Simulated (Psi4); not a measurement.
# SiH2O2F2 (SMILES O[Si](O)(F)F) at B3LYP/def2-SVP

Aim: the energy change on altering one bond length of SiH2O2F2 at B3LYP/def2-SVP, from 2 runs. 

The calculation is run with Psi4 1.11.

2 further runs of the same task are left out: 2 set aside as unsound or not needed.

**1. The system as given**

SiH2O2F2 has 7 atoms, charge 0, and is taken as a singlet. As SMILES, `O[Si](O)(F)F`. The coordinates come from a PBE0-D4/def2-TZVP relaxation. This is one conformer, not always the lowest.

Bond lengths: O1–Si2 1.609 Å, Si2–O3 1.609 Å, Si2–F4 1.583 Å, Si2–F5 1.583 Å, O1–H6 0.957 Å, O3–H7 0.957 Å. Angles: O1–Si2–O3 107.3°, O1–Si2–F4 112.2°, O1–Si2–F5 110.1°, O3–Si2–F4 110.1°, O3–Si2–F5 112.2°, F4–Si2–F5 104.9°, Si2–O1–H6 118.9°, Si2–O3–H7 118.9°.

**2. Energy and gradient at B3LYP/def2-SVP**

Input file f2h2o2si.dat:

```
memory 1600 MB

molecule system {
  0 1
  O
  Si 1 1.609307
  O 2 1.609283 1 107.33654
  F 2 1.582858 3 110.12256 1 -122.45164
  F 2 1.582839 4 104.8519 3 120.94929
  H 1 0.957413 2 118.90297 5 32.84496
  H 3 0.9573 2 118.91056 5 -83.57528
  symmetry c1
  no_reorient
  no_com
}

set {
  basis                def2-SVP
  puream               true
  e_convergence        1e-09
  d_convergence        1e-08
  scf_type             pk
  dft_radial_points    99
  dft_spherical_points 590
}

e_tot, wfn = gradient("b3lyp", return_wfn=True)
oeprop(wfn, "QUADRUPOLE", "MAYER_INDICES", "WIBERG_LOWDIN_INDICES")
print_variables()
```

The run is started by

```bash
$ psi4 f2h2o2si.dat f2h2o2si.out -n 1
```

f2h2o2si.out:

```text
[...]
  Running in c1 symmetry.
[...]
  Nuclear repulsion =  270.470007934014006
[...]
  Multiplicity = 1
[...]
  Nalpha       = 25
  Nbeta        = 25
[...]
    Number of basis functions: 84
[...]
   @RKS iter   1:  -640.35685018561594   -1.96574e-01   1.17503e-02 DIIS/ADIIS
[...]
   @RKS iter  11:  -640.69771850791653   -4.54747e-13   1.45841e-09 DIIS
[...]
    Orbital Energies [Eh]
    ---------------------
    Doubly Occupied:
       1A    -66.225096     2A    -24.684894     3A    -24.684818
       4A    -19.153907     5A    -19.153865     6A     -5.379856
       7A     -3.743450     8A     -3.743278     9A     -3.741592
      10A     -1.189930    11A     -1.166497    12A     -1.024716
      13A     -1.007209    14A     -0.609357    15A     -0.534213
      16A     -0.529396    17A     -0.499126    18A     -0.463710
      19A     -0.456417    20A     -0.437765    21A     -0.422907
      22A     -0.387936    23A     -0.374618    24A     -0.356549
      25A     -0.348777
[...]
  @RKS Final Energy:  -640.69771850791653
   => Energetics <=
    Nuclear Repulsion Energy =            270.4700079340140064
    One-Electron Energy =               -1427.0082259980226809
    Two-Electron Energy =                 564.3219465029701496
    DFT Exchange-Correlation Energy =     -48.4814469468781368
    Empirical Dispersion Energy =           0.0000000000000000
    VV10 Nonlocal Energy =                  0.0000000000000000
    Total Energy =                       -640.6977185079165338
[...]
  -Total Gradient:
     Atom            X                  Y                   Z
    ------   -----------------  -----------------  -----------------
       1       -0.001751354936     0.003377977921     0.012751444747
       2       -0.000021696464     0.009092386618     0.006705309297
       3        0.001808718806     0.013159837161    -0.000474707076
       4       -0.018463845868    -0.011236000093    -0.009036682475
       5        0.018473125993    -0.011973795775    -0.008039186580
       6        0.002095243910    -0.004531361120     0.003577753812
       7       -0.002139580341     0.002091153410    -0.005497918612
[...]
 Multipole Moments:
 ------------------------------------------------------------------------------------
     Multipole            Electronic (a.u.)      Nuclear  (a.u.)        Total (a.u.)
 ------------------------------------------------------------------------------------
 L = 1.  Multiply by 2.5417464519 to convert [e a0] to [Debye]
 Dipole X            :         -0.0000349            0.0000218           -0.0000131
 Dipole Y            :          2.4971220           -2.4029681            0.0941539
 Dipole Z            :          1.8365693           -1.7672417            0.0693276
 Magnitude           :                                                    0.1169242
 L = 2.  Multiply by 1.3450342976 to convert [e a0^2] to [Debye ang]
 Quadrupole XX       :       -128.1543553          101.9649782          -26.1893771
 Quadrupole XY       :          3.4428760           -4.7619230           -1.3190470
[...]
```

Run time: 9 s. Hardware: 1 thread of AMD EPYC 9R45 (Zen 5), shared host; peak memory 1 GiB.

**3. The distorted shape: a single-point energy at B3LYP/def2-SVP**

Input file f2h2o2si.inp:

```
memory 1600 mb

molecule system {
  O
  Si 1 1.609307
  O 2 1.609283 1 107.33654
  F 2 1.582858 3 110.12256 1 -122.45164
  F 2 1.582839 4 104.8519 3 120.94929
  H 1 1.2446 2 118.90297 5 32.84495
  H 3 0.9573 2 118.91056 5 -83.57528
  symmetry c1
}

set {
  basis def2-SVP
  reference rks
  puream true
  e_convergence 1e-09
  d_convergence 1e-08
  scf_type pk
  dft_radial_points 99
  dft_spherical_points 590
}

result, w = energy('b3lyp', return_wfn=True)
oeprop(w, 'DIPOLE', 'LOWDIN_CHARGES', 'QUADRUPOLE', title='B3LYP')
```

The run is started by

```bash
$ psi4 -n 1 f2h2o2si.inp f2h2o2si.out
```

f2h2o2si.out:

```text
[...]
  Running in c1 symmetry.
[...]
  Nuclear repulsion =  268.897863708734633
[...]
  Multiplicity = 1
[...]
  Nalpha       = 25
  Nbeta        = 25
[...]
    Number of basis functions: 84
[...]
   @RKS iter   1:  -640.29121340217523   -2.59718e-01   1.18383e-02 DIIS/ADIIS
[...]
   @RKS iter  12:  -640.65455732855332   -7.95808e-13   1.32647e-09 DIIS
[...]
    Orbital Energies [Eh]
    ---------------------
    Doubly Occupied:
       1A    -66.220276     2A    -24.681348     3A    -24.680707
       4A    -19.162758     5A    -19.152334     6A     -5.375234
       7A     -3.738797     8A     -3.738723     9A     -3.736885
      10A     -1.186086    11A     -1.162780    12A     -1.016570
      13A     -0.969352    14A     -0.589752    15A     -0.530355
      16A     -0.500278    17A     -0.489277    18A     -0.458195
      19A     -0.451605    20A     -0.433941    21A     -0.419107
      22A     -0.382616    23A     -0.366776    24A     -0.351508
      25A     -0.339424
[...]
  @RKS Final Energy:  -640.65455732855332
   => Energetics <=
    Nuclear Repulsion Energy =            268.8978637087346328
    One-Electron Energy =               -1424.2021701051437503
    Two-Electron Energy =                 563.0520802896113537
    DFT Exchange-Correlation Energy =     -48.4023312217555031
    Empirical Dispersion Energy =           0.0000000000000000
    VV10 Nonlocal Energy =                  0.0000000000000000
    Total Energy =                       -640.6545573285533237
[...]
 Multipole Moments:
 ------------------------------------------------------------------------------------
     Multipole            Electronic (a.u.)      Nuclear  (a.u.)        Total (a.u.)
 ------------------------------------------------------------------------------------
 L = 1.  Multiply by 2.5417464519 to convert [e a0] to [Debye]
 Dipole X            :          0.0467472           -0.0984139           -0.0516667
 Dipole Y            :          2.3905331           -2.1888689            0.2016643
 Dipole Z            :          1.8722869           -1.8973401           -0.0250533
 Magnitude           :                                                    0.2096797
 L = 2.  Multiply by 1.3450342976 to convert [e a0^2] to [Debye ang]
 Quadrupole XX       :       -128.5733632          102.2664284          -26.3069347
 Quadrupole XY       :          3.8305183           -5.4074348           -1.5769166
[...]
```

Run time: 7.2 s. Hardware: 1 thread of AMD EPYC 9R45 (Zen 5), shared host; peak memory 1 GiB.

**4. What came out**

At B3LYP/def2-SVP:

```
                                                         quantity          value
                                        first shape: total energy  -640.69772 Eh
                                       first shape: dipole moment         0.30 D
                                         first shape: HOMO energy       -9.49 eV
                                         first shape: LUMO energy        0.46 eV
                                       first shape: HOMO–LUMO gap        9.95 eV
                            first shape: largest force on an atom     1.205 eV/Å
                                    distorted shape: total energy  -640.65456 Eh
                                   distorted shape: dipole moment         0.53 D
                                     distorted shape: HOMO energy       -9.24 eV
                                     distorted shape: LUMO energy       -1.29 eV
                                   distorted shape: HOMO–LUMO gap        7.94 eV
energy change with the O1–H6 bond stretched from 0.957 to 1.245 Å       1.174 eV
```

**Reading.** With the O1–H6 bond stretched from 0.957 to 1.245 Å the energy rises by 1.17 eV (27 kcal/mol). The first shape isn't relaxed at this level, so the change isn't measured from a minimum. The largest force (first shape) is 1.21 eV/Å: the shape isn't a stationary point for this species at this level.
